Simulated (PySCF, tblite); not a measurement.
# CH7Cl2GaN2: geometry, infrared bands and NMR shifts

Wanted: the infrared bands and NMR shifts of CH7Cl2GaN2 (`C[NH][Ga-]([NH3+])([Cl])[Cl]`), by calculation.

The runs use tblite 0.8.0 and PySCF 2.14.0, with density-fitted response routines of our own; the level of theory stands in each step. All values are computed, except where a source is named. Atoms count from 0, in the outputs and in this text.

### Step 1. The starting structure

13 atoms, charge 0, multiplicity 1; geometry from: force field or distance geometry start.

Bonds of the start (Å): C0–N1 1.46, N1–Ga2 1.92, Ga2–N3 1.91, Ga2–Cl4 2.21, Ga2–Cl5 2.19, C0–H6 1.09, C0–H7 1.11, C0–H8 1.12, N1–H9 1.04, N3–H10 1.03, N3–H11 1.05, N3–H12 1.04.

### Step 2. Geometry optimisation with GFN2-xTB

The job: settings as JSON, then the geometry in Å.

```
{"job": {"kind": "relax", "xc": "GFN2-xTB", "basis": "xTB"}, "charge": 0, "multiplicity": 1}
C     -2.005600    -0.417200     0.055200
N     -0.962700    -0.039900    -0.890900
Ga     0.513400     0.810800    -0.009700
N      2.010500    -0.353800     0.191200
Cl     1.201100     2.493000    -1.262300
Cl    -0.205200     1.632800     1.890000
H     -1.624800    -1.279200     0.607300
H     -2.902500    -0.688400    -0.549000
H     -2.248800     0.444400     0.725700
H     -0.640400    -0.933700    -1.307800
H      2.711600     0.072900     0.819700
H      1.724500    -1.321700     0.469800
H      2.424400    -0.419500    -0.757100
```

Command:

```bash
$ OMP_NUM_THREADS=1 python probes_run.py task.json out
```

One launch serves the whole session: the jobs run in the order shown.

The log of the run:

```text
step      E/eV     max force
  0    -597.35733    3.506
  1    -597.63043    2.586
  2    -597.90694    1.131
  3    -598.00321    0.700
  4    -598.05935    0.720
  5    -598.10394    0.606
  6    -598.13891    0.463
  7    -598.15795    0.300
  8    -598.16811    0.233
  9    -598.17325    0.186
 10    -598.18211    0.241
 11    -598.19405    0.276
 12    -598.20652    0.275
 13    -598.21589    0.289
 14    -598.22399    0.240
 15    -598.23331    0.258
 16    -598.24372    0.233
 17    -598.25285    0.204
 18    -598.25840    0.160
 19    -598.26171    0.131
 20    -598.26534    0.159
 21    -598.26891    0.196
 22    -598.27155    0.165
 23    -598.27321    0.186
 24    -598.27485    0.127
 25    -598.27688    0.137
 26    -598.27958    0.160
 27    -598.28207    0.151
 28    -598.28504    0.172
 29    -598.28818    0.164
 30    -598.29088    0.131
 31    -598.29297    0.149
 32    -598.29505    0.142
 33    -598.29691    0.099
 34    -598.29849    0.219
 35    -598.29982    0.177
 36    -598.30176    0.163
 37    -598.30468    0.212
 38    -598.30671    0.115
 39    -598.30932    0.096
 40    -598.31143    0.173
 41    -598.31385    0.126
 42    -598.31585    0.319
 43    -598.31758    0.098
 44    -598.31922    0.099
 45    -598.32196    0.211
 46    -598.32582    0.286
 47    -598.33295    0.323
 48    -598.33928    0.273
 49    -598.34582    0.198
 50    -598.34981    0.288
 51    -598.35276    0.235
 52    -598.35685    0.179
 53    -598.36309    0.315
 54    -598.36743    0.200
 55    -598.37402    0.209
 56    -598.38019    0.343
 57    -598.38394    0.170
 58    -598.38728    0.151
 59    -598.38965    0.266
 60    -598.39300    0.109
 61    -598.39542    0.081
 62    -598.39641    0.103
 63    -598.39674    0.076
 64    -598.39715    0.070
 65    -598.39772    0.072
 66    -598.39794    0.054
 67    -598.39820    0.046
 68    -598.39837    0.043
 69    -598.39858    0.041
 70    -598.39878    0.045
 71    -598.39897    0.037
 72    -598.39910    0.042
 73    -598.39922    0.040
 74    -598.39937    0.037
 75    -598.39957    0.033
 76    -598.39981    0.037
 77    -598.40014    0.051
 78    -598.40056    0.063
 79    -598.40102    0.062
 80    -598.40148    0.047
 81    -598.40185    0.038
 82    -598.40209    0.051
 83    -598.40223    0.029
 84    -598.40233    0.024
 85    -598.40243    0.022
 86    -598.40248    0.026
 87    -598.40265    0.038
 88    -598.40289    0.046
 89    -598.40327    0.056
 90    -598.40374    0.067
 91    -598.40430    0.075
 92    -598.40493    0.062
 93    -598.40565    0.053
 94    -598.40629    0.048
 95    -598.40656    0.050
 96    -598.40675    0.037
 97    -598.40682    0.023
 98    -598.40685    0.012
 99    -598.40686    0.006
```

Relaxation path: (not every step is listed)

```csv
step,energy from step 0 (eV),largest force (eV/Å)
0,0.0000,3.5065
1,-0.2731,2.5855
2,-0.5496,1.1309
3,-0.6459,0.7001
4,-0.7020,0.7201
5,-0.7466,0.6059
6,-0.7816,0.4627
7,-0.8006,0.3001
8,-0.8108,0.2331
16,-0.8864,0.2328
24,-0.9175,0.1273
32,-0.9377,0.1415
40,-0.9541,0.1728
48,-0.9819,0.2727
56,-1.0229,0.3434
64,-1.0398,0.0700
72,-1.0418,0.0425
80,-1.0441,0.0466
88,-1.0456,0.0462
94,-1.0490,0.0484
95,-1.0492,0.0496
96,-1.0494,0.0369
97,-1.0495,0.0233
98,-1.0495,0.0117
99,-1.0495,0.0062
```

Distances of close pairs at the start and the end, largest changes first:

```csv
bond,before (Å),after (Å),change (Å)
Ga2–N3,1.907,2.253,+0.346
Ga2–Cl4,2.207,2.098,-0.109
Ga2–Cl5,2.191,2.104,-0.088
N1–Ga2,1.918,1.868,-0.050
N3–H11,1.047,1.017,-0.030
C0–H8,1.119,1.091,-0.027
N1–H9,1.038,1.015,-0.023
C0–H7,1.115,1.095,-0.020
```

The end geometry stands in the next job.

### Step 3. Vibrational analysis with GFN2-xTB

The job: settings as JSON, then the geometry in Å.

```
{"job": {"kind": "ir", "xc": "GFN2-xTB", "basis": "xTB"}, "charge": 0, "multiplicity": 1}
C     -1.899703    -0.703540     0.066932
N     -0.832361    -0.154257    -0.768967
Ga     0.349963     1.182306    -0.216778
N      1.946564    -0.288469     0.386662
Cl     1.425922     2.182441    -1.714424
Cl     0.097017     2.075563     1.670869
H     -2.026071    -1.770663    -0.146380
H     -2.863974    -0.207629    -0.084438
H     -1.620469    -0.591924     1.115721
H     -1.132572    -0.119273    -1.737681
H      2.696128     0.124202     0.936970
H      1.509932    -1.030524     0.928865
H      2.345236    -0.697748    -0.455076
```

The log of the run:

```text
mode    cm-1     km/mol
  1      53.2      1.74
  2      63.5      4.76
  3      76.0      2.97
  4     100.1      6.51
  5     101.7      1.50
  6     114.9      1.84
  7     135.2      5.46
  8     164.8     21.23
  9     233.4     15.31
 10     255.2     12.33
 11     324.5      2.25
 12     372.2      3.52
 13     404.3     40.24
 14     417.3    175.90
 15     459.2    129.50
 16     560.9     45.89
 17    1029.2     42.77
 18    1074.0     41.19
 19    1107.6     10.53
 20    1188.2    293.78
 21    1307.9     26.10
 22    1415.9      2.98
 23    1475.0     35.77
 24    1479.7     43.69
 25    1483.6      4.98
 26    1498.8      3.82
 27    2909.2     56.65
 28    2931.4     80.96
 29    2983.2     25.77
 30    3349.3      7.57
 31    3366.4     62.75
 32    3388.1     10.52
 33    3390.4     13.97
```

Which atoms move in the most intense modes:

| cm⁻¹ | km/mol | atoms |
| --- | --- | --- |
| 417 | 175.9 | H12 32 %, H11 25 %, Ga2 18 % |
| 459 | 129.5 | N1 38 %, H9 23 %, Ga2 19 % |
| 561 | 45.9 | H9 62 %, N1 24 % |
| 1188 | 293.8 | H12 28 %, H11 28 %, H10 28 %, N3 16 % |
| 1480 | 43.7 | H12 50 %, H11 33 %, H10 10 % |
| 2909 | 56.6 | H6 48 %, H7 43 % |
| 2931 | 81.0 | H7 50 %, H6 45 % |
| 3366 | 62.8 | H11 35 %, H10 34 %, H12 29 % |

### Step 4. Shielding tensors: PBE0/pcSseg-1

Same as in step 3 but for these lines:

```diff
@@ -1,2 +1,2 @@
-{"job": {"kind": "ir", "xc": "GFN2-xTB", "basis": "xTB"}, "charge": 0, "multiplicity": 1}
+{"job": {"kind": "nmr", "xc": "PBE0", "basis": "pcSseg-1"}, "charge": 0, "multiplicity": 1}
 C     -1.899703    -0.703540     0.066932
```

Level: GIAO PBE0/pcSseg-1 NMR shielding, non-relativistic, gas phase.

The log of the run:

```text
coarse grid: 52776 points
cycle   1  E = -2996.1121605236  dE = -1.876e-01  |g| = 1.097e+00  |ddm| = 3.314e+00
cycle   2  E = -2995.9989674502  dE =  1.132e-01  |g| = 1.394e+00  |ddm| = 1.472e+00
cycle   3  E = -2996.2430013975  dE = -2.440e-01  |g| = 1.420e-01  |ddm| = 9.596e-01
cycle   4  E = -2996.2464935201  dE = -3.492e-03  |g| = 7.015e-02  |ddm| = 1.638e-01
cycle   5  E = -2996.2474275186  dE = -9.340e-04  |g| = 1.327e-02  |ddm| = 5.746e-02
cycle   6  E = -2996.2474659827  dE = -3.846e-05  |g| = 2.045e-03  |ddm| = 1.462e-02
cycle   7  E = -2996.2474666927  dE = -7.099e-07  |g| = 3.634e-04  |ddm| = 1.947e-03
final grid: 107584 points
cycle   8  E = -2996.2474912424  dE = -4.645e-08  |g| = 4.213e-04  |ddm| = 1.269e-03
cycle   9  E = -2996.2474912111  dE =  3.132e-08  |g| = 5.742e-04  |ddm| = 7.071e-04
cycle  10  E = -2996.2474912790  dE = -6.793e-08  |g| = 3.435e-05  |ddm| = 4.108e-04
cycle  11  E = -2996.2474912792  dE = -2.310e-10  |g| = 1.319e-05  |ddm| = 3.510e-05
converged SCF energy = -2996.2474912792

GIAO shielding tensors (ppm)
atom      isotropic    diamagn.    paramagn.     s11        s22        s33       span
  0 C      150.911     242.764     -91.853    125.341    142.160    185.233     59.892
  1 N      230.146     323.758     -93.612    205.969    221.395    263.073     57.104
  2 Ga    1436.138    2640.580   -1204.441   1188.689   1543.135   1576.591    387.902
  3 N      221.119     317.363     -96.244    214.762    222.317    226.278     11.516
  4 Cl     991.729    1149.375    -157.647    928.086    986.283   1060.817    132.731
  5 Cl     996.275    1149.824    -153.550    912.561   1026.196   1050.067    137.505
  6 H       28.702      28.697       0.005     23.045     26.171     36.890     13.845
  7 H       28.545      27.795       0.750     23.155     25.832     36.648     13.492
  8 H       28.768      30.165      -1.397     23.530     28.319     34.455     10.924
  9 H       31.207      32.757      -1.549     21.517     30.407     41.697     20.180
 10 H       29.806      28.982       0.824     23.661     26.296     39.462     15.801
 11 H       29.708      31.515      -1.807     23.692     26.907     38.525     14.833
 12 H       29.862      30.254      -0.392     23.906     26.544     39.136     15.230
```

Run time: 47 s. Hardware: 1 thread of Arm Neoverse N1, shared host; peak memory 0.85 GiB.

The references, computed at this level on geometries of the same kind, shield at (ppm): ¹H TMS 31.72, ¹³C TMS 186.9, ¹⁵N NH3 267.7, ³⁵Cl HCl 950. Their shielding less the atom's gives the shift. The references are single molecules in the gas phase, so shifts against H2O, NH3, PH3, H3PO4 or CFCl3 are not on the usual liquid scales and can be off by tens of ppm. Atoms listed in one row are averaged.

```csv
atoms,environment,σ (ppm),δ (ppm)
C0,methyl carbon bonded to N,150.9,36.0
"H6, H7, H8",hydrogen on a methyl carbon bonded to N,28.67,3.05
"H10, H11, H12",hydrogen on a donor nitrogen of a Lewis adduct,29.79,1.92
H9,"hydrogen on a nitrogen bonded to C, Ga",31.21,0.51
N3,donor nitrogen of a Lewis adduct,221.1,46.6
N1,"nitrogen bonded to C, Ga, H",230.1,37.6
Ga2,"Ga bonded to 2 Cl, 2 N",1436,–
"Cl4, Cl5",chlorine bonded to Ga,994,-44
```

Charges from the same density, by scheme (e):

```
   atoms  Mulliken    IAO  Hirshfeld  ESP fit
      C0     -0.09  -0.29      -0.08     0.01
      N1     -0.80  -0.67      -0.30    -0.67
     Ga2      1.09   0.77       0.41     0.62
      N3     -0.48  -0.61      -0.18    -0.84
Cl4, Cl5     -0.43  -0.35      -0.24    -0.30
```

Mayer bond orders: C0–N1 0.98, N1–Ga2 0.86, Ga2–N3 0.29, Ga2–Cl4 0.89, Ga2–Cl5 0.87.

### Step 5. What came out

| quantity | value |
| --- | --- |
| strongest single infrared mode (GFN2-xTB) | 1188 cm⁻¹, 294 km/mol |
| zero-point energy (GFN2-xTB) | 56.1 kcal/mol |
| ¹³C shifts against TMS (PBE0/pcSseg-1) | 36.0 ppm |
| ¹H shifts against TMS (PBE0/pcSseg-1, means over atoms taken as alike) | 3.05, 1.92, 0.51 ppm |
| ¹⁵N shifts against NH3 (PBE0/pcSseg-1) | 46.6, 37.6 ppm |
| ³⁵Cl shifts against HCl (PBE0/pcSseg-1, means over atoms taken as alike) | -44 ppm |
| shieldings of Ga (PBE0/pcSseg-1) | Ga2 1436.1 ppm |

In words: The optimisation took 99 steps and gained 1.050 eV; among the close pairs (by a distance rule), Ga2–N3 changed most, from 1.907 to 2.253 Å. All 33 modes are real, so the xTB geometry is a minimum. The strongest single mode, at 1188 cm⁻¹, moves mainly H12, H11 and H10. GFN2-xTB is a fitted tight-binding method: band positions and strengths are rough. Its intensities can rank the bands wrongly. H6, H7, H8 (mean) (hydrogen on a methyl carbon bonded to N) lies farthest downfield among hydrogen, at 3.05 ppm; its carbon carries N, hence the downfield position. At PBE0/pcSseg-1: The widest tensor belongs to Ga2: span 388 ppm, with a paramagnetic part of -1204 ppm. Spin-orbit coupling is left out, which matters for shieldings and couplings at and beside the heavy atoms.
